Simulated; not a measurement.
This script for a short molecular-dynamics run of BH5O2Si, SMILES OB(O)[SiH3] with the program's Python interface holds a mistake.

Input file `bh5o2si.xyz`:
```text
9

O     0.35167    1.74778   -3.02787
B     0.67727    0.93767   -0.47450
O     2.56300    2.12629    1.06749
Si   -1.19146   -1.78992    0.86454
H    -1.02573    3.16487   -2.91373
H     4.17680    1.16594    0.74605
H    -3.08607   -2.66013   -1.05332
H     0.41158   -3.88258    1.56637
H    -2.70964   -0.89761    3.19265
```

Script `md_bh5o2si.py`:
```python
"""Molecular dynamics of one BH5O2Si molecule."""

import logging
import sys
import warnings

import dft
import numpy as np

logging.basicConfig(stream=sys.stdout, format="%(levelname)s %(message)s")
logger = logging.getLogger("bh5o2si")
logger.setLevel(logging.INFO)

BASIS_SET = "def2-SVP"
XC = "b3lyp"
N_STEPS = 40
TEMPERATURE_K = 200


def main() -> None:
    warnings.simplefilter("ignore", dft.DeckWarning)

    mol = dft.Crystal.molecule_from_extxyz("bh5o2si.xyz")

    model = (
        mol.calculation()
        .basis(gaussian=BASIS_SET)
        .functional(XC)
        .md("nve", timestep=0.25, steps=N_STEPS, temperature=TEMPERATURE_K, initial_velocities="maxwell_boltzmann", seed=49)
    )
    frames = []
    model.session().plan().execute(on_event=lambda e: frames.append(e["data"]) if e["event"] == "md_step" else None)
    logger.info("t (fs)   E_pot (eV)      E_kin (eV)   T (K)   d(0-1) (A)")
    for f in frames[::2]:
        xyz = np.array(f["positions_ang"])
        logger.info(f"{f['time_fs']:6.2f} {f['lagrangian_ev']:14.5f} {f['e_kin_ev']:10.5f} {f['temperature_k']:8.1f} {np.linalg.norm(xyz[0] - xyz[1]):9.4f}")
    kept = np.array([f["conserved_ev"] for f in frames])
    logger.info(f"conserved energy moves by at most {1000 * np.ptp(kept):.3f} meV")


if __name__ == "__main__":
    main()
```

```console
$ python md_bh5o2si.py
INFO t (fs)   E_pot (eV)      E_kin (eV)   T (K)   d(0-1) (A)
INFO   0.00   -12693.48852    0.18096    200.0    2.6985
INFO   0.50   -12693.51460    0.20705    228.8    2.6963
INFO   1.00   -12693.63456    0.32708    361.5    2.6937
INFO   1.50   -12693.85233    0.54496    602.3    2.6908
INFO   2.00   -12694.17512    0.86791    959.2    2.6876
INFO   2.50   -12694.61384    1.30687   1444.3    2.6841
INFO   3.00   -12695.18369    1.87704   2074.5    2.6802
INFO   3.50   -12695.90486    2.59861   2872.0    2.6761
INFO   4.00   -12696.80312    3.49735   3865.2    2.6716
INFO   4.50   -12697.90936    4.60407   5088.4    2.6669
INFO   5.00   -12699.25477    5.94964   6575.5    2.6619
INFO   5.50   -12700.85237    7.54605   8339.8    2.6566
INFO   6.00   -12702.63915    9.32746  10308.6    2.6511
INFO   6.50   -12704.31545   10.98674  12142.5    2.6453
INFO   7.00   -12704.96519   11.59597  12815.8    2.6393
INFO   7.50   -12702.79931    9.40537  10394.7    2.6326
INFO   8.00   -12698.44490    5.19645   5743.1    2.6248
INFO   8.50   -12699.79785    6.51793   7203.6    2.6147
INFO   9.00   -12705.50452   12.10511  13378.5    2.6024
INFO   9.50   -12708.32290   14.96188  16535.8    2.5887
INFO  10.00   -12708.62020   15.29430  16903.1    2.5744
INFO conserved energy moves by at most 189.400 meV
```

No error stopped it. What is wrong with the input all the same?

The fault: lengths in bohr are read as angstrom. Mended:

```diff
--- bh5o2si.xyz
+++ bh5o2si.xyz
@@ -3,9 +3,9 @@
-O     0.35167    1.74778   -3.02787
-B     0.67727    0.93767   -0.47450
-O     2.56300    2.12629    1.06749
-Si   -1.19146   -1.78992    0.86454
-H    -1.02573    3.16487   -2.91373
-H     4.17680    1.16594    0.74605
-H    -3.08607   -2.66013   -1.05332
-H     0.41158   -3.88258    1.56637
-H    -2.70964   -0.89761    3.19265
+O     0.18610    0.92490   -1.60230
+B     0.35840    0.49620   -0.25110
+O     1.35630    1.12520    0.56490
+Si   -0.63050   -0.94720    0.45750
+H    -0.54280    1.67480   -1.54190
+H     2.21030    0.61700    0.39480
+H    -1.63310   -1.40770   -0.55740
+H     0.21780   -2.05460    0.82890
+H    -1.43390   -0.47500    1.68950
```

With that change:

Output of `python md_bh5o2si.py`:
```text
INFO t (fs)   E_pot (eV)      E_kin (eV)   T (K)   d(0-1) (A)
INFO   0.00   -12724.90383    0.18096    200.0    1.4280
INFO   0.50   -12724.90803    0.18513    204.6    1.4257
INFO   1.00   -12724.94252    0.21943    242.5    1.4227
INFO   1.50   -12724.99589    0.27250    301.2    1.4192
INFO   2.00   -12725.04957    0.32584    360.1    1.4152
INFO   2.50   -12725.08290    0.35891    396.7    1.4106
INFO   3.00   -12725.08233    0.35838    396.1    1.4054
INFO   3.50   -12725.05231    0.32877    363.4    1.3997
INFO   4.00   -12725.01894    0.29596    327.1    1.3935
INFO   4.50   -12725.01592    0.29320    324.0    1.3867
INFO   5.00   -12725.05868    0.33569    371.0    1.3794
INFO   5.50   -12725.13151    0.40797    450.9    1.3717
INFO   6.00   -12725.20156    0.47762    527.9    1.3639
INFO   6.50   -12725.24283    0.51880    573.4    1.3561
INFO   7.00   -12725.24825    0.52439    579.6    1.3484
INFO   7.50   -12725.22707    0.50350    556.5    1.3412
INFO   8.00   -12725.19636    0.47306    522.8    1.3345
INFO   8.50   -12725.17328    0.45018    497.5    1.3285
INFO   9.00   -12725.17018    0.44715    494.2    1.3233
INFO   9.50   -12725.19175    0.46865    518.0    1.3191
INFO  10.00   -12725.23361    0.51031    564.0    1.3158
INFO conserved energy moves by at most 1.307 meV
```

Notes:
- Total energies depend on the basis set; only differences at equal settings carry meaning.
- The trajectory is only some femtoseconds long, so its temperature is not equilibrated; where the script doesn't relax first, it starts from a rough generated geometry.
- b3lyp holds the VWN-RPA fit, as in Gaussian; the form of ORCA and Turbomole is b3lyp5.
- The temperature counts the internal degrees of freedom alone.
- Run time: 110 s on 1 thread of Arm Neoverse V2, with other jobs on the host, peak memory 0.23 GiB.

(Lines on the test bed's own set-up are left out of the output.)
